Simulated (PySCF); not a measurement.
# CH6ClNSi (SMILES C[SiH](N)Cl) at 6 levels

Aim: a comparison of 6 runs (HF/3-21G, B3LYP/6-31G*, TPSS/6-31G*, revPBE/6-31G*, wB97M-V/6-31G*, wB97X/6-31G*) of CH6ClNSi. Input form: a Python script.

The results are computed with PySCF 2.14.0.

3 further runs of the same task are left out: 3 set aside as unsound or not needed.

**1. The system as given**

The species is CH6ClNSi (10 atoms), meant as a singlet with charge 0. SMILES: `C[SiH](N)Cl`. The coordinates come from a PBE0-D4/def2-TZVP relaxation. This is one conformer, not always the lowest.

Bond lengths: C1–Si2 1.853 Å, Si2–N3 1.706 Å, Si2–Cl4 2.081 Å, C1–H5 1.092 Å, C1–H6 1.092 Å, C1–H7 1.093 Å, Si2–H8 1.480 Å, N3–H9 1.008 Å, N3–H10 1.008 Å. Some angles: C1–Si2–N3 110.0°, C1–Si2–Cl4 106.9°, N3–Si2–Cl4 113.8°, C1–Si2–H8 113.9°, N3–Si2–H8 107.4°, Cl4–Si2–H8 105.0°, Si2–C1–H5 110.6°, Si2–C1–H6 110.4°, Si2–C1–H7 110.6°, Si2–N3–H9 120.0°.

**2. A single-point energy at HF/3-21G (run 1)**

Input file start.xyz:

```xyz
10
CH6ClNSi
C     -0.924300     0.960300    -0.429600
Si    -0.055600    -0.637600    -0.073400
N      1.200800    -0.379200     1.050800
Cl     0.594900    -1.392500    -1.900800
H     -1.720000     0.809500    -1.161600
H     -1.359500     1.369700     0.485000
H     -0.226900     1.694300    -0.841400
H     -0.936500    -1.689500     0.482600
H      1.847500     0.382600     0.917600
H      1.662700    -1.168700     1.473800
```

Input file job.py:

```python
# C[SiH](N)Cl
from pyscf import gto

mol = gto.M(
    atom='start.xyz',
    charge=0,
    max_memory=1860,
    basis='3-21g',
    verbose=4,
)

hf = mol.RHF()
hf.conv_tol = 1e-10
hf.kernel()
if not hf.converged:
    hf = hf.newton().run(hf.mo_coeff, hf.mo_occ)

energy = hf.e_tot
print('E = %.10f Eh' % energy)
```

Launch:

```bash
$ OMP_NUM_THREADS=1 python job.py
```

Log:

```text
PySCF version 2.14.0

[... 64 lines left out ...]
converged SCF energy = -840.072505083922
E = -840.0725050839 Eh
```

It took 0.78 s on 1 thread of Arm Neoverse V2, shared host; peak memory 0.13 GiB.

**3. The energy at B3LYP/6-31G(d) (spherical functions) (run 2)**

Input file job.py:

```python
from pyscf import gto, dft

mol = gto.M(
    atom='''
C     -1.746674     1.814704    -0.811826
Si    -0.105069    -1.204889    -0.138706
N      2.269183    -0.716584     1.985724
Cl     1.124198    -2.631444    -3.591991
H     -3.250329     1.529733    -2.195106
H     -2.569083     2.588358     0.916517
H     -0.428779     3.201763    -1.590016
H     -1.769729    -3.192692     0.911982
H      3.491269     0.723009     1.734013
H      3.142048    -2.208523     2.785078
''',
    verbose=3,
    basis='6-31g*',
    max_memory=1860,
    charge=0,
    unit='bohr',
)

mf = dft.RKS(mol)
mf.xc = 'b3lyp'
mf.conv_tol = 1e-10
mf.grids.level = 5
mf.kernel()
if not mf.converged:
    mf = mf.newton().run(mf.mo_coeff, mf.mo_occ)

energy = mf.e_tot
print('E = %.10f Eh' % energy)
```

Launch:

```bash
$ OMP_NUM_THREADS=1 python job.py
```

Log:

```text
converged SCF energy = -846.24367648774
E = -846.2436764877 Eh
```

It took 18 s on 1 thread of Arm Neoverse V2, shared host; peak memory 0.4 GiB.

**4. A single-point energy at TPSS/6-31G(d) (spherical functions) (run 3)**

Input file job.py:

```python
# C[SiH](N)Cl
from pyscf import gto, dft

system = gto.M(
    atom='''
C       -0.924300       0.960300      -0.429600
Si      -0.055600      -0.637600      -0.073400
N        1.200800      -0.379200       1.050800
Cl       0.594900      -1.392500      -1.900800
H       -1.720000       0.809500      -1.161600
H       -1.359500       1.369700       0.485000
H       -0.226900       1.694300      -0.841400
H       -0.936500      -1.689500       0.482600
H        1.847500       0.382600       0.917600
H        1.662700      -1.168700       1.473800
''',
    verbose=3,
    max_memory=1860,
    spin=0,
    basis='6-31g*',
)

mf = dft.RKS(system, xc='tpss')
mf.conv_tol = 1e-10
mf.grids.level = 5
mf.kernel()
if not mf.converged:
    mf = mf.newton().run(mf.mo_coeff, mf.mo_occ)

e_tot = mf.e_tot
print('Final energy', e_tot)
```

Launch:

```bash
$ OMP_NUM_THREADS=1 python job.py
```

Log:

```text
converged SCF energy = -846.265463916344
Final energy -846.2654639163442
```

It took 35 s on 1 thread of Arm Neoverse V2, shared host; peak memory 0.44 GiB.

Runs 4 to 5 aren't shown in full; the table further down has their settings and results.

**5. The energy at wB97X/6-31G(d) (spherical functions) (run 6)**

Input file mol.xyz:

```xyz
10
CH6ClNSi
C     -0.924300     0.960300    -0.429600
Si    -0.055600    -0.637600    -0.073400
N      1.200800    -0.379200     1.050800
Cl     0.594900    -1.392500    -1.900800
H     -1.720000     0.809500    -1.161600
H     -1.359500     1.369700     0.485000
H     -0.226900     1.694300    -0.841400
H     -0.936500    -1.689500     0.482600
H      1.847500     0.382600     0.917600
H      1.662700    -1.168700     1.473800
```

Input file job.py:

```python
from pyscf import gto, dft

molecule = gto.M(
    atom='mol.xyz',
    verbose=3,
    basis='6-31g*',
    max_memory=1860,
)

mf = dft.RKS(molecule, xc='wb97x')
mf.grids.level = 5
mf.conv_tol = 1e-10
mf.kernel()
if not mf.converged:
    mf = mf.newton().run(mf.mo_coeff, mf.mo_occ)

energy = mf.e_tot
print('E = %.10f Eh' % energy)
```

Launch:

```bash
$ OMP_NUM_THREADS=1 python job.py
```

Log:

```text
converged SCF energy = -846.178395698074
E = -846.1783956981 Eh
```

Wall time 27 s (1 thread of Arm Neoverse V2, shared host); peak memory 0.4 GiB.

**6. All runs side by side**

| run | level | integration grid | nlc grid | energy (Eh) | dipole moment (D) | HOMO energy (eV) | LUMO energy (eV) | wall time |
| --- | --- | --- | --- | --- | --- | --- | --- | --- |
| 1 | HF/3-21G | – | – | -840.072505 | 2.99 | -11.25 | 5.30 | 0.78 s |
| 2 | B3LYP/6-31G* (spherical functions) | 5 | – | -846.243676 | 2.34 | -7.34 | 1.24 | 18 s |
| 3 | TPSS/6-31G* (spherical functions) | 5 | – | -846.265464 | 2.38 | -6.27 | 0.81 | 35 s |
| 4 | revPBE/6-31G* (spherical functions) | 5 | – | -846.025131 | 2.37 | -6.10 | 0.70 | 18 s |
| 5 | wB97M-V/6-31G* (spherical functions) | 5 | 1 | -846.116533 | 2.37 | -9.99 | 3.29 | 92 s |
| 6 | wB97X/6-31G* (spherical functions) | 5 | – | -846.178396 | 2.40 | -10.12 | 3.63 | 27 s |

**7. What came out**

| quantity | value |
| --- | --- |
| run 6: total energy | -846.17840 Eh |
| run 6: dipole moment | 2.40 D |
| run 6: HOMO energy | -10.12 eV |
| run 6: LUMO energy | 3.63 eV |
| run 6: HOMO–LUMO gap | 13.75 eV |

The dipole moment (its size) runs from 2.34 D (B3LYP/6-31G*) to 2.99 D (HF/3-21G). The two ends differ in method and basis. The HOMO–LUMO gap runs from 6.80 eV (revPBE/6-31G*) to 16.54 eV (HF/3-21G). Totals of different functionals can't be ranked against each other. All runs together took 3.2 min, the longest 92 s.
